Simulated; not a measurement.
# Ba4W: a trial structure relaxed, part 2 of 2

The task: take a trial cell of Ba4W to zero force and stress.

DFT PBE, scalar-relativistic, plane waves, PAW. The steps go on from the part before.

**4. Relaxation on the finer mesh**

The end of the coarse run is made exact in the group found at a tolerance of 0.06 Å and reduced to its primitive cell.

input.yaml reads:

```yaml
crystal:
  lattice:
    - [7.851718668, 0.0, 0.0]
    - [-3.925859334, 6.7997878298, 0.0]
    - [0.0, 0.0, 5.1001374419]
  atoms:
    - { symbol: Ba, position: [0.5, 0.0, 0.5] }
    - { symbol: Ba, position: [0.0, 0.5, 0.5] }
    - { symbol: Ba, position: [0.5, 0.5, 0.5] }
    - { symbol: Ba, position: [0.0, 0.0, 0.5] }
    - { symbol: W, position: [0.0, 0.0, 0.0] }
basis:
  ecutwfc: 420
kpoints:
  mp_grid: { grid: [6, 6, 8] }
hamiltonian:
  xc: pbe
scf:
  occupations: { method: gaussian, width: 0.1 }
output:
  forces: true
  stress: true
  eigenvalues: true
  write_density: true
  write_potential: true
  elf: true
  volumetric_format: npy
relax:
  adjacent_minimum: "off"
  f_tol: 0.01
  max_steps: 80
  cell: { stress_tol: 0.05 }
```

On the command line:

```console
dft run input.yaml --threads 1 --pin off --max-ram 2560MiB --backend cpu --events-out ev --progress --plain --runs-dir out
```

Output (excerpt; [...] marks lines left out):

```text
Warning: RAYON_NUM_THREADS=1 ignored (pool sized by the plan → 1); use --threads N
[...]
Pseudopotentials: kind: paw
Pseudopotential: Ba, paw, valence charge 10, recommended cutoff 420 eV (normal), Ba.paw
Pseudopotential: W, paw, valence charge 14, recommended cutoff 420 eV (normal), W.paw
Functional definition: PBE
[...]
Crystal: 5 atoms, lattice volume = 272.296 Å³
Basis set: ecut = 420 eV, 5375 PW (Γ), exchange–correlation on 108×108×72 points (8 copies of the dense FFT grid, shifted against one another)
Bands: 33, of which v1, the nominal top of the filled ones, is band 27 counted from 1 (26 counted from 0)
Symmetry: 24 space group operations
Space group: P6/mmm (ITA 191), of the structure as read, at distance tolerance 6.5e-5 Å
k-points: 35 of 288
[...]
SCF iter   1: F=—  HF=-34175.464433 eV  |F-HF|=—  |Δ(HF+E_count)|=         —  Δρ=3.11e-2  dr2=2.71e0  ethr=1.77e-3  ⟨swp⟩=10.9  Hψ=6572  notcnv=0
[...]
  atom   5  W      0.00000000    -0.00000000     0.00000000
[...]
--- Stress (GPa, compression-positive) ---
       -0.001356       0.000000       0.000000
        0.000000      -0.001356       0.000000
        0.000000       0.000000       0.018590
  P = ⅓ Tr σ = 0.0053 GPa (0.053 kbar)
--- Band table (eV; the first three rows and the last of 35) ---
[...]
--- Relaxed structure (1 steps of the walk, 1 accepted, 1 SCFs on fresh bases) ---
  F+E_penalty+E_count = -34175.24860068 eV   max|allowed force component| = 1.335e-29 eV/Å   (the final SCF, on the basis selected at the relaxed cell)
  cell:  # Å, volume = 272.2964 Å³
    - [7.851718667967371, 0.0, 0.0]
    - [-3.9258593339836856, 6.799787829828257, 0.0]
    - [0.0, 0.0, 5.1001374419]
  atoms:
    - { symbol: Ba, position: [0.49999999999999994, 0.0, 0.49999999999999994] }
    - { symbol: Ba, position: [0.0, 0.49999999999999994, 0.49999999999999994] }
    - { symbol: Ba, position: [0.49999999999999994, 0.49999999999999994, 0.49999999999999994] }
    - { symbol: Ba, position: [0.0, 0.0, 0.49999999999999994] }
    - { symbol: W, position: [0.0, 0.0, 0.0] }
```

Wall time 1.8 min (1 thread of AMD EPYC (Zen 3), shared host); peak memory 0.66 GiB.

Step by step:

```
step  energy from step 1 (eV/cell)  largest force component (eV/Å)  pressure (GPa)  volume (Å³)
   1                        0.0000                          0.0000            0.01       272.30
   2                        0.0000                          0.0000            0.01       272.30
```

Step 1 is the start. Step 2 repeats the geometry before it on a plane-wave basis chosen anew for that cell, so its energy need not be comparable with the rows above.

|  | before | after | change |
| --- | --- | --- | --- |
| a (Å) | 7.852 | 7.852 | 0.0 % |
| b (Å) | 7.852 | 7.852 | 0.0 % |
| c (Å) | 5.100 | 5.100 | 0.0 % |
| volume (Å³/atom) | 54.46 | 54.46 | 0.0 % |
| shortest distance (Å) | 2.550 | 2.550 | 0.0 % |
| space group (0.01 Å) | P6/mmm | P6/mmm | same |

The run keeps the 24 symmetry operations of the start, so it could not have lowered the symmetry.

Density in a lattice plane of the grid's cell (edges 7.85 and 5.10 Å, at 0.000 of the third edge), which holds Ba and W.

Ten even steps from ' ' (0.01 e/Å³) to '@' (5.04 e/Å³):
```
@@%%==                                      ==%%
--::..                                      ..::
....                                          ..
::::..              ....::....              ..::
..::::..          ..::::..::::..          ..::::
  ..::..          ..::..  ..::..          ..::..
..::::..          ..::::..::::..          ..::::
::::..              ....::....              ..::
....                                          ..
--::..                                      ..::
@@%%==                                      ==%%
##@@**..                                  ..**@@
```
Columns run along the first of these edges and rows up along the second, over one cell in 24 and 12 even steps from the bottom left corner. Atoms in the plane (fractional): Ba at (0.50, 0.50), Ba at (0.00, 0.50), W at (0.00, 0.00).

ELF in the same plane.

Ten even steps from '0' (0.00) to '9' (0.88):
```
676334442100000124443367
443344431000000013444334
433333310136763101333333
887421111699999611112478
259841014996369941014895
018951015981018951015981
259841014996369941014895
887421111699999611112478
433333310136763101333333
443344431000000013444334
676334442100000124443367
047323443210001234432374
```
Columns run along the first of these edges and rows up along the second, over one cell in 24 and 12 even steps from the bottom left corner. Atoms in the plane (fractional): Ba at (0.50, 0.50), Ba at (0.00, 0.50), W at (0.00, 0.00).

Both are smooth fields of the valence electrons: close to the nuclei they are not physical.

Maxima of ELF outside the ion cores: 0.49 between the atoms, 2.2 Å from W.

**5. Changed: ecutwfc 450 eV**

Changes to input.yaml since step 4:

```diff
@@ -12,3 +12,3 @@
 basis:
-  ecutwfc: 420
+  ecutwfc: "450 eV"
 kpoints:
@@ -21,12 +21,3 @@
   forces: true
+  eigenvalues: true
   stress: true
-  eigenvalues: true
-  write_density: true
-  write_potential: true
-  elf: true
-  volumetric_format: npy
-relax:
-  adjacent_minimum: "off"
-  f_tol: 0.01
-  max_steps: 80
-  cell: { stress_tol: 0.05 }
```

On the command line:

```console
dft run input.yaml --threads 1 --pin off --max-ram 2560MiB --backend cpu --events-out ev --progress --plain --runs-dir out
```

Output (excerpt; [...] marks lines left out):

```text
Warning: RAYON_NUM_THREADS=1 ignored (pool sized by the plan → 1); use --threads N
[...]
[... 4 set-up lines as earlier in the session ...]
[...]
Crystal: 5 atoms, lattice volume = 272.296 Å³
Basis set: ecut = 450 eV, 5891 PW (Γ), exchange–correlation on 120×120×72 points (8 copies of the dense FFT grid, shifted against one another)
Bands: 33, of which v1, the nominal top of the filled ones, is band 27 counted from 1 (26 counted from 0)
[... 2 set-up lines as earlier in the session ...]
k-points: 35 of 288
[...]
SCF iter   1: F=—  HF=-34175.465359 eV  |F-HF|=—  |Δ(HF+E_count)|=         —  Δρ=3.11e-2  dr2=2.70e0  ethr=1.77e-3  ⟨swp⟩=11.3  Hψ=6809  notcnv=0
[...]
SCF iter   9: F=-34175.249230 eV  HF=-34175.249230 eV  |F-HF|=1.17e-8  |Δ(HF+E_count)|=   2.14e-7  Δρ=2.92e-6  dr2=4.17e-8  ethr=1.85e-10  ⟨swp⟩=9.5  Hψ=6751  notcnv=0
[...]
SCF converged after 9 iterations
Free energy (F): -34175.249230 eV
[...]
E sigma→0 (E₀):  -34175.227079 eV
Entropy (-TS):   -0.044301 eV (-8.860 meV/atom)
Fermi energy:    6.351762 eV
[...]
--- Forces (eV/Å), atoms counted from 1 ---
  atom   1  Ba    -0.00000000     0.00000000     0.00000000
  atom   2  Ba     0.00000000    -0.00000000     0.00000000
  atom   3  Ba     0.00000000    -0.00000000     0.00000000
  atom   4  Ba    -0.00000000     0.00000000     0.00000000
  atom   5  W      0.00000000    -0.00000000     0.00000000
[...]
--- Stress (GPa, compression-positive) ---
       -0.001283       0.000000       0.000000
        0.000000      -0.001283       0.000000
        0.000000       0.000000       0.018113
  P = ⅓ Tr σ = 0.0052 GPa (0.052 kbar)
--- Band table (eV; the first three rows and the last of 35) ---
[...]
```

Wall time 50 s (1 thread of AMD EPYC (Zen 3), shared host); peak memory 0.66 GiB.

| run | ending | energy change | pressure (GPa) | gap (eV) | force (eV/Å) | cycles | time |
| --- | --- | --- | --- | --- | --- | --- | --- |
| step 4 | converged | 0 | 0.0 | 0.00 | 0.00 | - | 1.8 min |
| variant | converged | -0.1 meV/atom | 0.0 | 0.00 | 0.00 | 9 | 50 s |

Changing the cutoff leaves the energy as it was (-0.1 meV/atom).

**6. Summary of results**

The summary covers parts 1 to 2. Changes of volume or cell count from the first structure of part 1.

```
                              quantity                                                                       value
symmetry at the end (tolerance 0.05 Å)                                                space group P6/mmm (No. 191)
                     conventional cell  a = 7.852 Å, b = 7.852 Å, c = 5.100 Å, α = 90.00°, β = 90.00°, γ = 120.00°
                                volume                                                               54.46 Å³/atom
              energy over the elements                                                               +1.55 eV/atom
                       gap on the mesh                                                                none (metal)
```

**Reading.** The space group P6/mmm (No. 191) is kept, and the volume per atom grows by 52.3 % from the first guess. With a positive formation energy it can't be a ground state. No finished test with a distortion of lower symmetry is shown, so the end may be a saddle point. The runs treat W without spin-orbit coupling.
